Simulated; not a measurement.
# A Ti vacancy in perovskite SrTiO3, 39 atoms, charge −4, part 2 of 2

PAW. Earlier steps stand in the parts before.

### Step 3. HSE06 single point

in.yaml reads:

```yaml
crystal:
  lattice:
    - [7.782821, 0.000000, 0.000000]
    - [0.000000, 7.782821, 0.000000]
    - [0.000000, 0.000000, 7.782821]
  atoms:
    - { symbol: Sr, position: [0.017117, 0.028133, 0.029589] }
    - { symbol: Sr, position: [0.019216, 0.031426, 0.486943] }
    - { symbol: Sr, position: [0.021527, 0.486658, 0.023364] }
    - { symbol: Sr, position: [0.000912, 0.494971, 0.503494] }
    - { symbol: Sr, position: [0.477456, 0.010019, 0.011443] }
    - { symbol: Sr, position: [0.492720, 0.997012, 0.477572] }
    - { symbol: Sr, position: [0.489362, 0.476840, 0.000405] }
    - { symbol: Sr, position: [0.477473, 0.470862, 0.465181] }
    - { symbol: Ti, position: [0.256698, 0.245183, 0.746205] }
    - { symbol: Ti, position: [0.242668, 0.748689, 0.259189] }
    - { symbol: Ti, position: [0.235681, 0.750031, 0.754154] }
    - { symbol: Ti, position: [0.748532, 0.250910, 0.246943] }
    - { symbol: Ti, position: [0.751750, 0.238741, 0.747275] }
    - { symbol: Ti, position: [0.747962, 0.751992, 0.236890] }
    - { symbol: Ti, position: [0.738460, 0.739921, 0.743697] }
    - { symbol: O, position: [0.258992, 0.238302, 0.982855] }
    - { symbol: O, position: [0.224858, 0.281516, 0.515540] }
    - { symbol: O, position: [0.215741, 0.779509, 0.994567] }
    - { symbol: O, position: [0.284492, 0.727063, 0.502383] }
    - { symbol: O, position: [0.730709, 0.225467, 0.997819] }
    - { symbol: O, position: [0.763831, 0.277200, 0.505679] }
    - { symbol: O, position: [0.789059, 0.779758, 0.003334] }
    - { symbol: O, position: [0.714589, 0.721062, 0.505482] }
    - { symbol: O, position: [0.984508, 0.270080, 0.242277] }
    - { symbol: O, position: [0.995125, 0.218080, 0.764571] }
    - { symbol: O, position: [0.998724, 0.722727, 0.282445] }
    - { symbol: O, position: [0.002410, 0.782194, 0.709255] }
    - { symbol: O, position: [0.514711, 0.224372, 0.267961] }
    - { symbol: O, position: [0.502450, 0.285155, 0.733867] }
    - { symbol: O, position: [0.508179, 0.777670, 0.224506] }
    - { symbol: O, position: [0.504262, 0.729229, 0.793722] }
    - { symbol: O, position: [0.236363, 0.985458, 0.265497] }
    - { symbol: O, position: [0.284283, 0.000369, 0.723738] }
    - { symbol: O, position: [0.279921, 0.520498, 0.216537] }
    - { symbol: O, position: [0.221371, 0.509429, 0.772116] }
    - { symbol: O, position: [0.777922, 0.996396, 0.279127] }
    - { symbol: O, position: [0.717392, 0.002168, 0.725144] }
    - { symbol: O, position: [0.726434, 0.503250, 0.224363] }
    - { symbol: O, position: [0.786245, 0.504571, 0.780128] }
  symmetry: { detect: false }
kpoints:
  mp_grid: { grid: [1, 1, 1], shift: [0.25, 0.25, 0.25] }
hamiltonian:
  xc: hse06
total_charge: -4
scf:
  occupations: { method: fermi_dirac, width: 0.01 }
output:
  forces: true
  eigenvalues: true
  populations: true
  charged_corrections: { epsilon: 300 }
  eigenstates: { kpoints: [[0.25, 0.25, 0.25]], e_range: [-6.0, 6.0], localisation: true }
```

On the command line:

```console
> dft run in.yaml --threads 8 --pin off --max-ram 118750MiB --runs-dir r --events-out ev --progress --plain --backend cuda --devices 0, --max-vram 170GiB
```

Only the run's report was kept, not its log:

```csv
item,value
plane waves,9171
k points,1
bands,195
electrons,312
SCF iterations,23
outer exchange loops,3
free energy (eV),-59497.5391
E at zero smearing (eV),-59497.5391
Fermi energy (eV),10.659
largest force (eV/Å),0.506 on atom 17
monopole term (eV),0.140
```

Run time: 6.1 s. Hardware: 1 × NVIDIA GB200 with 8 threads of Arm Neoverse-V2, shared host; peak host memory 2.3 GiB.

Top filled level 8.683 eV, lowest empty level 12.636 eV: 3.95 eV apart at the single k point (¼, ¼, ¼).

The states next to the gap (eigenstates.tsv), from the top filled level:

```
level (eV)  spin  filling  atoms sharing it  main element  its share  largest atom
     -0.57  both     2.00              16.6             O       0.94    O24 (0.12)
     -0.52  both     2.00              15.7             O       0.94    O34 (0.12)
     -0.24  both     2.00               9.2             O       0.92    O16 (0.15)
      0.00  both     2.00               8.3             O       0.94    O24 (0.19)
      3.95  both     0.00               7.7            Ti       0.76   Ti13 (0.21)
      3.99  both     0.00               7.8            Ti       0.76   Ti13 (0.21)
      4.05  both     0.00               7.2            Ti       0.76   Ti11 (0.20)
      4.49  both     0.00               4.6            Ti       0.72   Ti13 (0.44)
```

The largest force by HSE06 is 0.51 eV/Å, on O17: the geometry is not this level's minimum.

### Step 4. Nudged elastic band for the jump

in.yaml, as its differences from that of step 3:

```diff
@@ -49,3 +49,3 @@
 hamiltonian:
-  xc: hse06
+  xc: pbesol
 total_charge: -4
@@ -53,7 +53,46 @@
   occupations: { method: fermi_dirac, width: 0.01 }
-output:
-  forces: true
-  eigenvalues: true
-  populations: true
-  charged_corrections: { epsilon: 300 }
-  eigenstates: { kpoints: [[0.25, 0.25, 0.25]], e_range: [-6.0, 6.0], localisation: true }
+neb:
+  images: 5
+  f_tol: 0.06
+  max_iterations: 90
+  relax_end_points: true
+  final_atoms:
+    - { symbol: Sr, position: [0.017117, 0.028133, 0.029589] }
+    - { symbol: Sr, position: [0.019216, 0.031426, 0.486943] }
+    - { symbol: Sr, position: [0.021527, 0.486658, 0.023364] }
+    - { symbol: Sr, position: [0.000912, 0.494971, 0.503494] }
+    - { symbol: Sr, position: [0.477456, 0.010019, 0.011443] }
+    - { symbol: Sr, position: [0.492720, 0.997012, 0.477572] }
+    - { symbol: Sr, position: [0.489362, 0.476840, 0.000405] }
+    - { symbol: Sr, position: [0.477473, 0.470862, 0.465181] }
+    - { symbol: Ti, position: [0.250000, 0.250000, 0.250000] }
+    - { symbol: Ti, position: [0.242668, 0.748689, 0.259189] }
+    - { symbol: Ti, position: [0.235681, 0.750031, 0.754154] }
+    - { symbol: Ti, position: [0.748532, 0.250910, 0.246943] }
+    - { symbol: Ti, position: [0.751750, 0.238741, 0.747275] }
+    - { symbol: Ti, position: [0.747962, 0.751992, 0.236890] }
+    - { symbol: Ti, position: [0.738460, 0.739921, 0.743697] }
+    - { symbol: O, position: [0.258992, 0.238302, 0.982855] }
+    - { symbol: O, position: [0.224858, 0.281516, 0.515540] }
+    - { symbol: O, position: [0.215741, 0.779509, 0.994567] }
+    - { symbol: O, position: [0.284492, 0.727063, 0.502383] }
+    - { symbol: O, position: [0.730709, 0.225467, 0.997819] }
+    - { symbol: O, position: [0.763831, 0.277200, 0.505679] }
+    - { symbol: O, position: [0.789059, 0.779758, 0.003334] }
+    - { symbol: O, position: [0.714589, 0.721062, 0.505482] }
+    - { symbol: O, position: [0.984508, 0.270080, 0.242277] }
+    - { symbol: O, position: [0.995125, 0.218080, 0.764571] }
+    - { symbol: O, position: [0.998724, 0.722727, 0.282445] }
+    - { symbol: O, position: [0.002410, 0.782194, 0.709255] }
+    - { symbol: O, position: [0.514711, 0.224372, 0.267961] }
+    - { symbol: O, position: [0.502450, 0.285155, 0.733867] }
+    - { symbol: O, position: [0.508179, 0.777670, 0.224506] }
+    - { symbol: O, position: [0.504262, 0.729229, 0.793722] }
+    - { symbol: O, position: [0.236363, 0.985458, 0.265497] }
+    - { symbol: O, position: [0.284283, 0.000369, 0.723738] }
+    - { symbol: O, position: [0.279921, 0.520498, 0.216537] }
+    - { symbol: O, position: [0.221371, 0.509429, 0.772116] }
+    - { symbol: O, position: [0.777922, 0.996396, 0.279127] }
+    - { symbol: O, position: [0.717392, 0.002168, 0.725144] }
+    - { symbol: O, position: [0.726434, 0.503250, 0.224363] }
+    - { symbol: O, position: [0.786245, 0.504571, 0.780128] }
```

On the command line:

```console
> dft run in.yaml --threads 8 --pin off --max-ram 118750MiB --runs-dir r --events-out ev --progress --plain --backend cuda --devices 0, --max-vram 170GiB
```

The log of the run:

```text
979", "-8.2661", "-8.1682", "-7.9535", "-7.8449", "-7.7843", "-7.5346", "-7.4571", "-7.3809", "-7.3461", "-7.2971", "-7.2675", "-7.1959", "-7.1897", "-7.1739", "-7.1161", "-7.0753", "-7.0473", "-6.9488", "-6.8257", "-6.7499", "-6.6971", "-6.5219", "-6.4378", "-5.3430", "-5.2938", "-5.2494", "-5.2201", "-5.1926", "-5.1706", "-5.1472", "-5.1317", "-5.0592", "-5.0387", "-4.9927", "-4.9741", "-4.9441", "-4.8778", "-4.8617", "-4.8266", "-4.7861", "-4.7038", "-4.4232", "-4.4100", "-4.3203", "-4.2758", "-4.1712", "-4.0800", "4.8120", "4.8878", "4.9377", "4.9682", "5.0093", "5.0607", "5.0819", "5.1237", "5.1690", "5.2652", "5.3059", "5.3493", "5.4234", "5.6352", "5.6574", "5.7905", "5.8621", "5.8764", "5.9365", "5.9844", "6.0499", "6.1404", "6.1868", "6.2209", "6.2429", "6.3064", "6.3209", "6.4033", "6.4230", "6.5347", "6.6021", "6.6448", "6.7008", "6.8079", "6.8444", "6.9076", "7.0164", "7.1102", "7.2059", "7.2952", "7.3691", "7.5002", "7.5501", "7.6246", "7.6524", "7.7224", "7.7947", "7.8468", "7.8936", "7.9677", "8.0006", "8.0899", "8.1324", "8.1765", "8.1976", "8.2838", "8.3151", "8.3950", "8.4391", "8.5153", "8.5596", "8.6229", "8.6809", "8.7333", "8.7657", "8.8146", "8.8656", "8.9596", "9.0162", "9.1200", "9.3506", "9.5340", "11.8365", "11.8987", "11.9467", "12.5304", "12.6102", "12.6748", "12.7133", "12.7322", "12.8399", "12.8737", "12.9222", "12.9858", "13.2030", "13.3003", "13.3619", "13.4544", "13.4953", "13.5773", "13.6134", "13.6757", "13.8764", "14.4173", "14.4651", "14.5889", "14.9103", "14.9441", "15.2338", "15.5469", "15.5941", "15.7004", "15.8912", "16.0340", "16.2686", "16.3436", "16.4550", "16.5273", "16.6238", "16.6550", "16.7495"]
End of that report.
Error: NEB band did not converge after 90 iterations: max|band force component| = 5.19e-1 eV/Å (threshold 6.0e-2); raise `neb.max_iterations` in a new run, which can start from the last band evaluated (`neb.initial_path`, with `crystal.atoms` and `neb.final_atoms` set to its first and last images), add images, or start from endpoints closer to local minima. Where this run's directory can be resume [...]
a run's events are kept only if it was started with --events-out <file>, and are in that file
```

Wall time 56 s (1 × NVIDIA GB200 with 8 threads of Arm Neoverse-V2, shared host).

The band did not converge, so it gives no barrier.

### Step 5. What came out

This closing draws on all 2 parts.

```
             level         time  top filled to lowest empty (eV)
PBEsol, relaxation  5.5 s (GPU)                             2.31
             HSE06  6.1 s (GPU)                             3.95
```

```
     quantity                              value
   relaxation  10 recorded steps, 3.60 eV gained
largest shift                       0.44 Å (O27)
```

**Reading.** The relaxation lowers the energy by 3.60 eV; the largest shift is 0.44 Å (O27). At the same k points, PBEsol gives a spacing 1.64 eV smaller than the 3.95 eV of HSE06. In a defect cell this spacing can involve defect levels, so it need not be the gap.
